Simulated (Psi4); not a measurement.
# A workflow on CaCl (calcium monochloride)

Wanted: a structure relaxation (doublet CaCl, UB3LYP/cc-pVTZ), then a single-point energy (singlet CaCl+, B3LYP/cc-pVTZ), then a geometry optimisation (singlet CaCl+, B3LYP/cc-pVTZ), then the energy (doublet CaCl, UB3LYP/cc-pVTZ) of CaCl. 

Program for the calculation: Psi4 1.11.

### Step 1. The molecule

CaCl has 2 atoms, charge 0, and is taken as a doublet. SMILES: `[Cl][Ca]`. All atoms were displaced at random from a relaxed shape. The run starts from this shape.

Bond lengths: Cl1–Ca2 2.317 Å.

### Step 2. A geometry optimisation at UB3LYP/cc-pVTZ (density fitting) (run 1)

File input.inp:

```
memory 1600 mb

molecule molecule1 {
  0 2
  Cl     0.037471     0.027164    -0.007991
  Ca    -0.064422    -0.076134     2.304557
}

set {
  basis     cc-pVTZ
  reference uks
}

result = optimize("b3lyp")
print_variables()
```

The run is started by

```sh
psi4 -n 1 input.inp input.out
```

input.out:

```text
[...]
  Running in c2v symmetry.
[...]
  Nuclear repulsion =   77.649049170025179
[...]
  Multiplicity = 2
[...]
  Nalpha       = 19
  Nbeta        = 18
[...]
    Number of basis functions: 77
[...]
   @DF-UKS iter   1: -1137.81225662873589   -2.69507e-01   9.89277e-03 ADIIS/DIIS
[...]
   @DF-UKS iter   7: -1137.91816013211178   -4.54747e-13   3.46261e-09 DIIS
[...]
   @S^2 Observed:                7.501377771E-01
[...]
    Orbital Energies [Eh]
    ---------------------
    Alpha Occupied:
       1A1  -145.390519     2A1  -101.490713     3A1   -15.438090
       1B2   -12.570251     1B1   -12.570251     4A1   -12.568077
       5A1    -9.397253     6A1    -7.154742     2B2    -7.154180
       2B1    -7.154180     7A1    -1.817548     3B2    -1.094028
       3B1    -1.094028     8A1    -1.091978     9A1    -0.744192
      10A1    -0.306551     4B2    -0.285435     4B1    -0.285435
      11A1    -0.158002
    Alpha Virtual:
       5B2    -0.053917     5B1    -0.053917    12A1    -0.046641
       1A2    -0.041497    13A1    -0.041497     6B2    -0.006213
[...]
  @DF-UKS Final Energy: -1137.91816013211178
   => Energetics <=
    Nuclear Repulsion Energy =             73.7571878397087914
    One-Electron Energy =               -1711.2043718353625081
    Two-Electron Energy =                 551.3841788077397723
    DFT Exchange-Correlation Energy =     -51.8551549441981479
    Empirical Dispersion Energy =           0.0000000000000000
    VV10 Nonlocal Energy =                  0.0000000000000000
    Total Energy =                      -1137.9181601321120070
  UHF NO Occupations:
  HONO-2 :    4 B1 1.9999887
  HONO-1 :   10 A1 1.9999681
[...]
 Multipole Moments:
 ------------------------------------------------------------------------------------
     Multipole            Electronic (a.u.)      Nuclear  (a.u.)        Total (a.u.)
 ------------------------------------------------------------------------------------
 L = 1.  Multiply by 2.5417464519 to convert [e a0] to [Debye]
 Dipole X            :          0.0000000            0.0000000            0.0000000
 Dipole Y            :          0.0000000           -0.0000000           -0.0000000
 Dipole Z            :          0.4186934            1.2311837            1.6498771
 Magnitude           :                                                    1.6498771
[...]
  -Total Gradient:
     Atom            X                  Y                   Z
    ------   -----------------  -----------------  -----------------
       1        0.000000000000     0.000000000000     0.000090281444
       2        0.000000000000    -0.000000000000     0.000014315876
[...]
    Final optimized geometry and variables:
    Molecular point group: c2v
    Full point group: C_inf_v
    Geometry (in Angstrom), charge = 0, multiplicity = 2:
    CL           0.000000000000     0.000000000000    -1.300963875142
    CA          -0.000000000000     0.000000000000     1.138395011735
  Variable Map:
  ----------------------------------------------------------------------------
  "CURRENT ENERGY"              =>   -1137.918160132112
  "CURRENT REFERENCE ENERGY"    =>   -1137.918160132112
  "DD SOLVATION ENERGY"         =>       0.000000000000
  "DFT FUNCTIONAL TOTAL ENERGY" =>   -1137.918160132112
  "DFT TOTAL ENERGY"            =>   -1137.918160132112
  "DFT VV10 ENERGY"             =>       0.000000000000
[...]
```

On the terminal:

```text
Optimizer: Optimization complete!
```

Run time: 27 s. Hardware: 1 thread of Intel Xeon 6975P-C (Granite Rapids), shared host; peak memory 0.78 GiB.

Steps, from the record of the run:

```
step  energy from the first frame kept (eV)  largest force (eV/Å)
   0                                 0.0000                1.4367
   1                                -0.0786                0.2064
   2                                -0.0806                0.0449
   3                                -0.0807                0.0117
   4                                -0.0807                0.0046
```

After the run. Bond lengths: Cl1–Ca2 2.439 Å.

### Step 3. The singlet cation: a single-point energy at B3LYP/cc-pVTZ (density fitting) (run 2)

File cacl.xyz:

```xyz
2
CaCl
Cl     0.040338     0.030071    -0.073069
Ca    -0.066931    -0.078678     2.361503
```

File job.py:

```python
import psi4

psi4.set_memory(1600000000)
psi4.set_num_threads(1)
psi4.set_output_file('output.dat', False)

with open('cacl.xyz') as f:
    atoms = ''.join(f.readlines()[2:])
geom = psi4.geometry('1 1\n' + atoms + '')

psi4.set_options({
    'basis': 'cc-pVTZ',
})

e_tot, wfn = psi4.energy("b3lyp", return_wfn=True)
print(f'total energy {e_tot:.8f} hartree = {e_tot * 27.211386:.5f} eV')
```

The run is started by

```sh
python job.py
```

output.dat:

```text
[...]
  Running in c2v symmetry.
[...]
  Nuclear repulsion =   73.757175273701478
[...]
  Multiplicity = 1
[...]
  Nalpha       = 18
  Nbeta        = 18
[...]
    Number of basis functions: 77
[...]
   @DF-RKS iter   1: -1137.60019643389933   -8.65034e-02   9.33321e-03 ADIIS/DIIS
[...]
   @DF-RKS iter   9: -1137.69312086303376   -2.63822e-09   1.39752e-07 DIIS
[...]
    Orbital Energies [Eh]
    ---------------------
    Doubly Occupied:
       1A1  -145.634179     2A1  -101.674462     3A1   -15.677512
       1B2   -12.810106     1B1   -12.810106     4A1   -12.808844
       5A1    -9.579119     6A1    -7.337095     2B1    -7.335944
       2B2    -7.335944     7A1    -2.051987     3B1    -1.329682
       3B2    -1.329682     8A1    -1.323554     9A1    -0.919663
      10A1    -0.482893     4B1    -0.458139     4B2    -0.458139
[...]
  @DF-RKS Final Energy: -1137.69312086303376
   => Energetics <=
    Nuclear Repulsion Energy =             73.7571752737014776
    One-Electron Energy =               -1703.4864164841928869
    Two-Electron Energy =                 543.7546787341094614
    DFT Exchange-Correlation Energy =     -51.7185583866520275
    Empirical Dispersion Energy =           0.0000000000000000
    VV10 Nonlocal Energy =                  0.0000000000000000
    Total Energy =                      -1137.6931208630337551
[...]
 Multipole Moments:
 ------------------------------------------------------------------------------------
     Multipole            Electronic (a.u.)      Nuclear  (a.u.)        Total (a.u.)
 ------------------------------------------------------------------------------------
 L = 1.  Multiply by 2.5417464519 to convert [e a0] to [Debye]
 Dipole X            :          0.0000000            0.0000000            0.0000000
 Dipole Y            :          0.0000000            0.0000000            0.0000000
 Dipole Z            :          3.0902771            1.2311839            4.3214610
 Magnitude           :                                                    4.3214610
[...]
```

Standard output:

```text
total energy -1137.69312086 hartree = -30958.20666 eV
```

Wall time 3.9 s (1 thread of Intel Xeon 6975P-C (Granite Rapids), shared host); peak memory 0.69 GiB.

### Step 4. The singlet cation: a geometry optimisation at B3LYP/cc-pVTZ (density fitting) (run 3)

File calc.inp:

```
memory 1.6 GB

molecule geom {
  1 1
  Cl
  Ca 1 2.439359
  symmetry c1
}

set {
  basis cc-pVTZ
  reference rks
}

energy_value = opt("b3lyp")
```

The run is started by

```sh
psi4 calc.inp calc.out -n 1
```

calc.out:

```text
[...]
  Running in c1 symmetry.
[...]
  Nuclear repulsion =   73.757184419267517
[...]
  Multiplicity = 1
[...]
  Nalpha       = 18
  Nbeta        = 18
[...]
    Number of basis functions: 77
[...]
   @DF-RKS iter   1: -1137.60019645483408   -8.65033e-02   5.21769e-03 ADIIS/DIIS
[...]
   @DF-RKS iter   6: -1137.69594632786857   -1.81899e-12   6.52779e-09 DIIS
[...]
    Orbital Energies [Eh]
    ---------------------
    Doubly Occupied:
       1A   -145.618253     2A   -101.681454     3A    -15.661371
       4A    -12.794001     5A    -12.794001     6A    -12.792642
       7A     -9.587337     8A     -7.344869     9A     -7.344225
      10A     -7.344225    11A     -2.038827    12A     -1.316851
      13A     -1.316851    14A     -1.313956    15A     -0.929967
      16A     -0.491855    17A     -0.470923    18A     -0.470923
[...]
  @DF-RKS Final Energy: -1137.69594632786857
   => Energetics <=
    Nuclear Repulsion Energy =             77.3395709456720795
    One-Electron Energy =               -1710.7311771716570092
    Two-Electron Energy =                 547.4362717189973182
    DFT Exchange-Correlation Energy =     -51.7406118208810923
    Empirical Dispersion Energy =           0.0000000000000000
    VV10 Nonlocal Energy =                  0.0000000000000000
    Total Energy =                      -1137.6959463278685689
[...]
 Multipole Moments:
 ------------------------------------------------------------------------------------
     Multipole            Electronic (a.u.)      Nuclear  (a.u.)        Total (a.u.)
 ------------------------------------------------------------------------------------
 L = 1.  Multiply by 2.5417464519 to convert [e a0] to [Debye]
 Dipole X            :          0.0000000            0.0000000            0.0000000
 Dipole Y            :         -0.0000000            0.0000000           -0.0000000
 Dipole Z            :          2.8533092            1.1741550            4.0274642
 Magnitude           :                                                    4.0274642
[...]
  -Total Gradient:
     Atom            X                  Y                   Z
    ------   -----------------  -----------------  -----------------
       1       -0.000000000000    -0.000000000000     0.000126351776
       2       -0.000000000000    -0.000000000000    -0.000007207702
[...]
    Final optimized geometry and variables:
    Molecular point group: c1
    Full point group: C_inf_v
    Geometry (in Angstrom), charge = 1, multiplicity = 1:
    CL
    CA            1    2.326367
    Psi4 run time: 0:00:14.86
[...]
```

Standard output:

```text
Optimizer: Optimization complete!
```

Run time: 16 s. Hardware: 1 thread of Intel Xeon 6975P-C (Granite Rapids), shared host; peak memory 0.78 GiB.

The path in brief:

```
step  energy from the first frame kept (eV)  largest force (eV/Å)
   0                                 0.0000                1.2666
   1                                -0.0768                0.0646
   2                                -0.0769                0.0174
   3                                -0.0769                0.0065
```

After the run. Bond lengths: Cl1–Ca2 2.326 Å.

### Step 5. A single-point energy at UB3LYP/cc-pVTZ (density fitting) (run 4)

File cacl.sdf:

```

     RDKit          3D

  2  1  0  0  0  0  0  0  0  0999 V2000
    0.0377    0.0274   -0.0129 Cl  0  0  0  0  0  0  0  0  0  0  0  0
   -0.0646   -0.0763    2.3089 Ca  0  0  0  0  0  1  0  0  0  0  0  0
  2  1  1  0
M  RAD  1   2   2
M  END
$$$$
```

File run.py:

```python
import psi4
from rdkit import Chem

psi4.set_memory(1600000000)
psi4.set_num_threads(1)
psi4.set_output_file('output.dat', False)

rd = Chem.SDMolSupplier('cacl.sdf', removeHs=False, sanitize=False)[0]
xyz = rd.GetConformer().GetPositions()
atoms = '\n'.join(f'{a.GetSymbol()} {x:.4f} {y:.4f} {z:.4f}' for a, (x, y, z) in zip(rd.GetAtoms(), xyz))
mol = psi4.geometry('0 2\n' + atoms + '')

psi4.set_options({
    'basis': 'cc-pVTZ',
    'reference': 'uks',
})

result, w = psi4.energy("b3lyp", molecule=mol, return_wfn=True)
print('E =', round(result, 9))
```

The run is started by

```sh
python run.py
```

output.dat:

```text
[...]
  Running in c2v symmetry.
[...]
  Nuclear repulsion =   77.339647842424014
[...]
  Multiplicity = 2
[...]
  Nalpha       = 19
  Nbeta        = 18
[...]
    Number of basis functions: 77
[...]
   @DF-UKS iter   1: -1137.81326783456052   -2.73009e-01   9.86491e-03 ADIIS/DIIS
[...]
   @DF-UKS iter   9: -1137.91565973403567   -1.53075e-08   8.44751e-07 DIIS
[...]
   @S^2 Observed:                7.501383290E-01
[...]
    Orbital Energies [Eh]
    ---------------------
    Alpha Occupied:
       1A1  -145.375607     2A1  -101.496151     3A1   -15.422896
       1B2   -12.555127     1B1   -12.555127     4A1   -12.552814
       5A1    -9.403858     6A1    -7.160991     2B2    -7.160786
       2B1    -7.160786     7A1    -1.805334     8A1    -1.083800
       3B2    -1.082086     3B1    -1.082086     9A1    -0.751945
      10A1    -0.313167     4B2    -0.295644     4B1    -0.295644
      11A1    -0.153124
    Alpha Virtual:
       5B1    -0.049873     5B2    -0.049873    12A1    -0.042234
       1A2    -0.034454    13A1    -0.034454     6B2     0.002793
[...]
  @DF-UKS Final Energy: -1137.91565973403567
   => Energetics <=
    Nuclear Repulsion Energy =             77.3396478424240144
    One-Electron Energy =               -1718.4626145401066424
    Two-Electron Energy =                 555.0819180057806079
    DFT Exchange-Correlation Energy =     -51.8746110421336013
    Empirical Dispersion Energy =           0.0000000000000000
    VV10 Nonlocal Energy =                  0.0000000000000000
    Total Energy =                      -1137.9156597340356711
  UHF NO Occupations:
  HONO-2 :    4 B2 1.9999884
  HONO-1 :   10 A1 1.9999685
[...]
 Multipole Moments:
 ------------------------------------------------------------------------------------
     Multipole            Electronic (a.u.)      Nuclear  (a.u.)        Total (a.u.)
 ------------------------------------------------------------------------------------
 L = 1.  Multiply by 2.5417464519 to convert [e a0] to [Debye]
 Dipole X            :          0.0000000           -0.0000000           -0.0000000
 Dipole Y            :          0.0000000            0.0000000            0.0000000
 Dipole Z            :          0.2603912            1.1741539            1.4345451
 Magnitude           :                                                    1.4345451
[...]
```

Standard output:

```text
E = -1137.915659734
```

Run time: 4.5 s. Hardware: 1 thread of Intel Xeon 6975P-C (Granite Rapids), shared host; peak memory 0.72 GiB.

### Step 6. Results

| quantity | value |
| --- | --- |
| run 1, UB3LYP/cc-pVTZ: total energy at the end | -1137.91816 Eh |
| run 1, UB3LYP/cc-pVTZ: dipole moment | 4.19 D |
| run 1, UB3LYP/cc-pVTZ: HOMO energy (highest over α and β) | -4.30 eV |
| run 1, UB3LYP/cc-pVTZ: LUMO energy (lowest over α and β) | -2.57 eV |
| run 1, UB3LYP/cc-pVTZ: bond length | 2.439 Å |
| run 1, UB3LYP/cc-pVTZ: ⟨S²⟩ | 0.750 |
| singlet cation, run 2: total energy | -1137.69312 Eh |
| singlet cation, run 2: HOMO energy | -12.47 eV |
| singlet cation, run 2: LUMO energy | -7.84 eV |
| singlet cation, run 2: HOMO–LUMO gap | 4.63 eV |
| singlet cation, run 3: total energy at the end | -1137.69595 Eh |
| singlet cation, run 3: HOMO energy | -12.81 eV |
| singlet cation, run 3: LUMO energy | -7.69 eV |
| singlet cation, run 3: HOMO–LUMO gap | 5.13 eV |
| singlet cation, run 3: bond length | 2.326 Å |
| run 4, UB3LYP/cc-pVTZ: total energy | -1137.91566 Eh |
| run 4, UB3LYP/cc-pVTZ: dipole moment | 3.65 D |
| run 4, UB3LYP/cc-pVTZ: HOMO energy (highest over α and β) | -4.17 eV |
| run 4, UB3LYP/cc-pVTZ: LUMO energy (lowest over α and β) | -2.46 eV |
| adiabatic ionisation energy (to the singlet cation, no zero-point term) | 6.047 eV |

What this shows: The adiabatic ionisation energy (to the singlet cation, no zero-point term) is 6.05 eV (583 kJ/mol). The optimisation (run 1, UB3LYP/cc-pVTZ) took 5 steps and changed the energy by -0.081 eV. The optimisation (singlet cation, run 3) took 4 steps and changed the energy by -0.077 eV.
